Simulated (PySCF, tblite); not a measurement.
# C₅H₅FNSe radical: geometry, infrared bands and EPR parameters

What infrared bands and EPR parameters should C₅H₅FNSe radical (`C=C[C@H]1C=C(F)[Se][N]1`) show?

The runs use tblite 0.8.0 and PySCF 2.14.0, with density-fitted response routines of our own; the level of theory stands in each step. All values are computed, except where a source is named. Atoms count from 0, in the outputs and in this text.

## (1) Starting geometry

13 atoms, charge 0, multiplicity 2; geometry from: force field or distance geometry start.

Bonds of the start (Å): C0–C1 1.35, C1–C2 1.49, C2–C3 1.51, C3–C4 1.33, C4–F5 1.36, C4–Se6 1.88, Se6–N7 1.90, N7–C2 1.47, C0–H8 1.08, C0–H9 1.09, C1–H10 1.09, C2–H11 1.11, C3–H12 1.07.

## (2) Optimising the geometry with GFN2-xTB

Job settings and geometry (Å):

```
{"job": {"kind": "relax", "xc": "GFN2-xTB", "basis": "xTB"}, "charge": 0, "multiplicity": 2}
C      2.415800    -0.240600    -0.070200
C      1.127300    -0.499800    -0.376200
C      0.030800     0.406400     0.079300
C     -1.278300     0.020400    -0.565800
C     -2.336300     0.072300     0.235200
F     -3.587800    -0.267400    -0.188900
Se    -1.932900     0.621000     1.991000
N     -0.101300     0.362800     1.540600
H      3.198600    -0.912300    -0.397400
H      2.670300     0.645900     0.505200
H      0.903400    -1.401100    -0.942600
H      0.250600     1.449000    -0.231800
H     -1.364500    -0.256300    -1.595900
```

Started as:

```bash
$ OMP_NUM_THREADS=1 python probes_run.py task.json out
```

This one command runs all jobs of the session in turn.

**Question.** This job is followed by: GFN2-xTB harmonic vibrations, gas phase; UKS B3LYP, def2-TZVP-core on Se, pcH-1 on C F H N, non-relativistic, mean-field spin-orbit, GIAO. What will the session give for the following? strongest single infrared mode (GFN2-xTB); zero-point energy (GFN2-xTB); g(iso) (B3LYP); ⟨S²⟩; largest a(iso); surface potential, least and greatest.

As calculated:

```
                                 quantity                  value
strongest single infrared mode (GFN2-xTB)  1120 cm⁻¹, 174 km/mol
             zero-point energy (GFN2-xTB)          54.0 kcal/mol
                           g(iso) (B3LYP)                2.01271
                                     ⟨S²⟩     0.756 (exact 0.75)
                           largest a(iso)   1H on H11, 114.7 MHz
    surface potential, least and greatest     -1.62 V and 1.22 V
```

The optimisation took 85 steps and gained 0.517 eV; among the close pairs (by a distance rule), Se6–N7 changed most, from 1.904 to 1.748 Å. All 33 modes are real, so the xTB geometry is a minimum. The strongest single mode, at 1120 cm⁻¹, moves mainly C4 and F5. GFN2-xTB is a fitted tight-binding method: band positions and strengths are rough. Its intensities can rank the bands wrongly. N7 carries the largest spin population, 0.67 e. The isotropic g lies 10.4 ppt above the free-electron value. The hyperfine terms hold no scalar relativity, which the heavier nuclei need.

Wall-clock with 13 atoms in the input: PySCF, 3.7 min, on one thread of Arm Neoverse V1. Time covers all that its run computed. The hosts were shared with other jobs.
